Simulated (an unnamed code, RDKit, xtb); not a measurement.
# Isomers of C2H7AlBBr, a sample narrowed down

A sample of isomers of C2H7AlBBr is drawn. Aim: find which of them has the lowest free energy at 298.15 K, then its properties. The sample is small against all isomers, and the most stable one of this formula need not be in it.

The funnel: GFN2-xTB relaxations, single points with a density functional, relaxations at B3LYP-D3(BJ)/def2-SVP, harmonic vibrations (at GFN2-xTB), and a last energy at a higher level. All values are calculated.

2 further runs of the same task are left out: 2 set aside as unsound or not needed.

## Step 1: Candidates

Isomers were taken from a list of plausible structures; this is a sample, not all of them. That gives 4 candidates.

| label | SMILES | spin |
| --- | --- | --- |
| c413 | B[CH2][AlH][CH2]Br | singlet |
| c424 | [BH2][Al]([CH3])[CH2]Br | singlet |
| c563 | B[CH2][Al]([CH3])[Br] | singlet |
| c671 | B[C@@H](Br)[AlH][CH3] | singlet |

Candidates are built by distance geometry, with a force field where one applies, in up to four conformers (letters a to d).

## Step 2: First filter: tight binding

All 16 starts are relaxed the same way. One of them, c671c (taken from a list of positional isomers, embedded by distance geometry and UFF), in full:

File start.xyz:

```xyz
12
c671c
C     -1.218340     0.046413     0.095391
C      1.556133    -1.612263     1.173703
Al    -0.368107    -1.072716     1.486857
B     -0.579937     1.487355     0.113333
Br    -0.991540    -0.744185    -1.667280
H     -1.005931     2.253022     0.926135
H      0.531330     1.623336    -0.261883
H     -2.298079     0.133823     0.314578
H     -0.749042    -0.702726     2.980788
H      1.670588    -2.039562     0.173600
H      2.174719    -0.726981     1.279957
H      1.821665    -2.373591     1.941182
```

Run with:

```
$ xtb start.xyz --gfn 2 --opt
```

Log (excerpt; [...] marks lines left out):

```text
* xtb version 6.7.1
[...]
          :  # basis functions                  39          :
[...]
          :  # electrons                        28          :
[...]
          :  Hamiltonian                  GFN2-xTB          :
[...]
          :  net charge                          0          :
          :  unpaired electrons                  0          :
[...]
   *** convergence criteria satisfied after 16 iterations ***
[...]
   *** GEOMETRY OPTIMIZATION CONVERGED AFTER 22 ITERATIONS ***
[...]
   *** convergence criteria satisfied after 3 iterations ***
[...]
         ::                     SUMMARY                     ::
         :::::::::::::::::::::::::::::::::::::::::::::::::::::
         :: total energy             -14.215124295132 Eh    ::
         :: gradient norm              0.000542088616 Eh/a0 ::
         :: HOMO-LUMO gap              3.638659693275 eV    ::
         ::.................................................::
         :: SCC energy               -14.351220857837 Eh    ::
         :: -> isotropic ES            0.050473485148 Eh    ::
         :: -> anisotropic ES          0.002617747467 Eh    ::
         :: -> anisotropic XC         -0.009541407069 Eh    ::
         :: -> dispersion             -0.007498556013 Eh    ::
         :: repulsion energy           0.136096562705 Eh    ::
         :: add. restraining           0.000000000000 Eh    ::
         :: total charge               0.000000000000 e     ::
         :::::::::::::::::::::::::::::::::::::::::::::::::::::
[...]
        14        2.0000           -0.3933219             -10.7028 (HOMO)
        15                         -0.2596036              -7.0642 (LUMO)
[...]
     #   Z          covCN         q      C6AA      α(0)
     1   6 C        3.546    -0.125    24.047     7.175
     2   6 C        3.609    -0.221    25.536     7.299
     3  13 Al       3.323     0.335    94.118    19.769
     4   5 B        2.797     0.216    18.058     7.102
     5  35 Br       1.683    -0.124   188.474    22.136
     6   1 H        0.938    -0.092     5.299     3.599
     7   1 H        0.939    -0.083     4.998     3.495
     8   1 H        0.925     0.073     2.049     2.238
     9   1 H        0.882    -0.158     8.115     4.459
    10   1 H        0.924     0.068     2.113     2.273
    11   1 H        0.924     0.064     2.150     2.293
    12   1 H        0.924     0.048     2.349     2.397
[...]
     #   Z sym  total        # sym  WBO       # sym  WBO       # sym  WBO
 ---------------------------------------------------------------------------
     1   6 C    3.707 --     4 B    1.237     8 H    0.906     5 Br   0.785
                             3 Al   0.700
     2   6 C    3.917 --     3 Al   1.055    12 H    0.927    10 H    0.915
                            11 H    0.911
     3  13 Al   3.509 --     2 C    1.055     9 H    0.872     1 C    0.700
                             5 Br   0.486     4 B    0.106
     4   5 B    3.330 --     1 C    1.237     7 H    0.971     6 H    0.950
                             3 Al   0.106
     5  35 Br   1.369 --     1 C    0.785     3 Al   0.486
     6   1 H    0.991 --     4 B    0.950
     7   1 H    0.993 --     4 B    0.971
     8   1 H    0.995 --     1 C    0.906
     9   1 H    0.975 --     3 Al   0.872
[...]
molecular dipole:
                 x           y           z       tot (Debye)
 q only:        0.389       0.091       0.307
   full:        0.671       0.229       1.058       3.236
molecular quadrupole (traceless):
[...]
          | TOTAL ENERGY              -14.215124295132 Eh   |
          | GRADIENT NORM               0.000542088616 Eh/α |
          | HOMO-LUMO GAP               3.638659693275 eV   |
           -------------------------------------------------
[...]
```

Hardware: 2 threads of AMD EPYC (Zen 3), shared host.

## Step 3: The minima found

16 of the 16 relaxations converged; 4 ended on a minimum already found. 12 distinct structures remain:

| label | start | SMILES after | spin | energy (kcal/mol) | note |
| --- | --- | --- | --- | --- | --- |
| c563d | drawn | B[CH2][Al]([CH3])[Br] | singlet | 0.0 |  |
| c563c | drawn | B[CH2][Al]([CH3])[Br] | singlet | 0.0 |  |
| c563a | drawn | B[CH2][Al]([CH3])[Br] | singlet | 0.6 |  |
| c563b | drawn | B[CH2][Al]([CH3])[Br] | singlet | 1.1 |  |
| c671c | drawn | [BH2][CH]1[Br][AlH]1[CH3] ‡ | singlet | 35.5 | bonds changed |
| c671a | drawn | [BH2][CH]1[Br][AlH]1[CH3] ‡ | singlet | 35.5 | bonds changed |
| c671b | drawn | [BH2][CH]1[Br][AlH]1[CH3] ‡ | singlet | 35.6 | bonds changed |
| c413c | drawn | [BH2]1[CH2][AlH]12[CH2][Br]2 ‡ | singlet | 39.0 | bonds changed |
| c413d | drawn | [BH2][CH2][AlH]1[CH2][Br]1 ‡ | singlet | 39.7 | bonds changed |
| c671d | drawn | [CH3][AlH]1[CH]2[BH2][Br]21 ‡ | singlet | 42.4 | bonds changed |
| c424d | drawn | [BH2][Al]1([CH3])[CH2][Br]1 ‡ | singlet | 66.0 | bonds changed |
| c424a | drawn | [BH2][Al]1([CH3])[CH2][Br]1 ‡ | singlet | 66.1 | bonds changed |

‡ marks the bonded skeleton alone, with all bonds drawn single: no Lewis structure was assigned that passes a check against the bond lengths.

## Step 4: Screening with a density functional

A choice of the minima (the low ones first, few conformers of a pattern, up to a cap) and the lowest that fell apart get a single point at r2SCAN-D4/def2-SVP on the tight-binding geometry, and one at HF/STO-3G for comparison. The lowest singlets are also tried as triplets at the same geometry (label ending in t). Within 40 kcal/mol but not screened, among others: c563a, c563b. The first, c563d:

File input.yaml:

```yaml
crystal:
  periodic: [false, false, false]
  atoms:
    - {symbol: C, position_ang: [-1.434111, 0.272403, 0.665137]}
    - {symbol: C, position_ang: [2.089554, -0.089233, 1.243263]}
    - {symbol: Al, position_ang: [0.468830, -0.069757, 0.101838]}
    - {symbol: B, position_ang: [-1.761701, -1.206298, 0.897772]}
    - {symbol: Br, position_ang: [0.783176, -0.456013, -2.112450]}
    - {symbol: H, position_ang: [-1.524488, -1.705675, 1.934998]}
    - {symbol: H, position_ang: [-2.167961, -1.876473, 0.022813]}
    - {symbol: H, position_ang: [-1.400358, 0.922081, 1.543825]}
    - {symbol: H, position_ang: [-1.951452, 0.774894, -0.160091]}
    - {symbol: H, position_ang: [2.731762, -0.953723, 1.034476]}
    - {symbol: H, position_ang: [2.715611, 0.794796, 1.072254]}
    - {symbol: H, position_ang: [1.860619, -0.111010, 2.313035]}
basis:
  gaussian: {orbitals: def2-SVP}
hamiltonian: {xc: r2scan, dispersion: d4}
scf: {lower_state_search: "off"}
output: {orbitals: {seedname: orbitals}}
```

Run with:

```
$ dft run input.yaml --threads 2 --pin off --max-ram 5220MiB --events-out events.jsonl --progress --plain --runs-dir runs
```

Log (excerpt; [...] marks lines left out):

```text
Warning: RAYON_NUM_THREADS=2 ignored (pool sized by the plan → 2); use --threads N
Functional definition: r2SCAN
  name "r2SCAN"
[...]
1414 factors; their error is unknown
[...]
mean field -79494.19221616 eV, -2921.3576808450 hartree, gradient 2.4e-6 eV, S^2 0.000000; 0 other end points of the search recorded, 0 dependent functions left out
reference -79494.19222773 eV, -2921.3576812702 hartree; 36, 36 occupied and 91, 91 virtual orbitals, 1414 factors
Total energy: -79494.25730155 eV, -2921.3600726891 hartree
Checks for a lower state left out: stability, starts, cluster_reference, orbital_swaps, neighbouring_geometries, increment
```

It took 4.5 s on 2 threads of AMD EPYC (Zen 3), shared host.

Relative energies in kcal/mol, each column from its lowest structure that stays in one piece:

| label | SMILES | spin | GFN2-xTB | HF/STO-3G | r2SCAN-D4/def2-SVP |
| --- | --- | --- | --- | --- | --- |
| c563d | B[CH2][Al]([CH3])[Br] | singlet | 0.0 | 0.0 | 0.0 |
| c563c | B[CH2][Al]([CH3])[Br] | singlet | 0.0 | 0.1 | 0.0 |
| c671b | [BH2][CH]1[Br][AlH]1[CH3] ‡ | singlet | 35.6 | 53.7 | 50.8 |
| c671a | [BH2][CH]1[Br][AlH]1[CH3] ‡ | singlet | 35.5 | 54.0 | 51.0 |
| c671c | [BH2][CH]1[Br][AlH]1[CH3] ‡ | singlet | 35.5 | 54.9 | 51.4 |
| c413d | [BH2][CH2][AlH]1[CH2][Br]1 ‡ | singlet | 39.7 | 57.3 | 53.4 |
| c413c | [BH2]1[CH2][AlH]12[CH2][Br]2 ‡ | singlet | 39.0 | 63.5 | 57.0 |
| c563dt | B[CH2][Al]([CH3])[Br] | triplet | – | – | 87.8 |
| c671bt | [BH2][CH]1[Br][AlH]1[CH3] ‡ | triplet | – | – | 144.1 |

‡ marks the bonded skeleton alone, with all bonds drawn single: no Lewis structure was assigned that passes a check against the bond lengths.


## Step 5: Relaxing the best candidates

3 candidates are relaxed at B3LYP-D3(BJ)/def2-SVP (chosen among the lowest in one piece, one conformer a pattern). The first, c563d:

Changes to input.yaml since step 4:

```diff
@@ -17,4 +17,4 @@
   gaussian: {orbitals: def2-SVP}
-hamiltonian: {xc: r2scan, dispersion: d4}
-scf: {lower_state_search: "off"}
-output: {orbitals: {seedname: orbitals}}
+relax: {f_tol: 0.006}
+scf: {lower_state_search: off}
+hamiltonian: {xc: {name: B3LYP}, dispersion: d3bj}
```

Run with:

```
$ dft run input.yaml --threads 2 --pin off --max-ram 5220MiB --events-out events.jsonl --progress --plain --runs-dir runs
```

Log (excerpt; [...] marks lines left out):

```text
Warning: RAYON_NUM_THREADS=2 ignored (pool sized by the plan → 2); use --threads N
[...]
Functional definition: B3LYP
  name "B3LYP"
[...]
1367 factors; integrals over basis functions are off by at most 3.8e-4 eV
[...]
mean field -79498.55115606 eV, -2921.5178689318 hartree, gradient 4.2e-6 eV, S^2 0.000000; 0 other end points of the search recorded, 0 dependent functions left out
[...]
reference -79498.55144607 eV, -2921.5178795894 hartree; 36, 36 occupied and 91, 91 virtual orbitals, 1367 factors
relax step   1: F+E_penalty+E_count = -79499.02789486 eV  Δ(F+E_penalty+E_count) = +0.000e0 eV  max|allowed force component| = 1.194e0 eV/Å  Δτ_max = 0.0000 Å  (16 SCF iters, accepted)
[...]
relax step   6: F+E_penalty+E_count = -79499.13462601 eV  Δ(F+E_penalty+E_count) = -2.693e-3 eV  max|allowed force component| = 4.789e-2 eV/Å  Δτ_max = 0.0774 Å  (19 SCF iters, accepted)
[...]
Atom 3 at    -1.792496    -1.209804     0.996139 Å, force    -0.000101     0.002409     0.000357 eV/Å
Atom 4 at     0.893349    -0.154655    -2.211514 Å, force    -0.000248     0.000299    -0.000372 eV/Å
Atom 5 at    -1.526929    -1.654390     2.090865 Å, force     0.000729    -0.000979     0.001610 eV/Å
Atom 6 at    -2.314067    -1.945715     0.190817 Å, force    -0.001644    -0.002511    -0.001967 eV/Å
Atom 7 at    -1.225617     0.906358     1.440312 Å, force     0.000934     0.003130     0.003167 eV/Å
Atom 8 at    -1.863590     0.649315    -0.264045 Å, force    -0.001957     0.001436    -0.003198 eV/Å
Atom 9 at     2.679560    -0.967755     1.016151 Å, force    -0.000253     0.000419     0.000943 eV/Å
Atom 10 at     2.658148     0.797895     1.125639 Å, force     0.001218     0.002513    -0.000867 eV/Å
Atom 11 at     1.720176    -0.169830     2.296197 Å, force    -0.000802     0.000299     0.001721 eV/Å
Dipole moment:     0.143791     0.249386     0.284038 e Å
Checks for a lower state left out: stability, starts, cluster_reference, orbital_swaps, neighbouring_geometries, increment
```

Wall time 2.3 min (2 threads of AMD EPYC (Zen 3), shared host).

Energy change by step (eV): 0.0000, -0.0720, -0.0980, -0.0778, -0.1040, -0.1067, -0.1038, -0.1077, -0.1080, -0.1080, -0.1081, -0.1083, -0.1084, -0.1085, -0.1085, -0.1085, -0.1086, -0.1086, -0.1086, -0.1086.

After the run. Bond lengths: C1–Al3 1.979 Å, C2–Al3 1.944 Å, C1–B4 1.521 Å, Al3–Br5 2.275 Å, B4–H6 1.211 Å, B4–H7 1.209 Å, C1–H8 1.104 Å, C1–H9 1.101 Å, C2–H10 1.103 Å, C2–H11 1.104 Å, C2–H12 1.102 Å. Some angles: C1–Al3–C2 124.2°, C1–Al3–Br5 116.8°, C2–Al3–Br5 118.8°, Al3–C1–B4 103.2°, Al3–C1–H8 100.4°, Al3–C1–H9 104.5°, B4–C1–H8 115.8°, B4–C1–H9 117.1°, Al3–C2–H10 110.7°, Al3–C2–H11 110.8°.

[end of part 1 of 2]
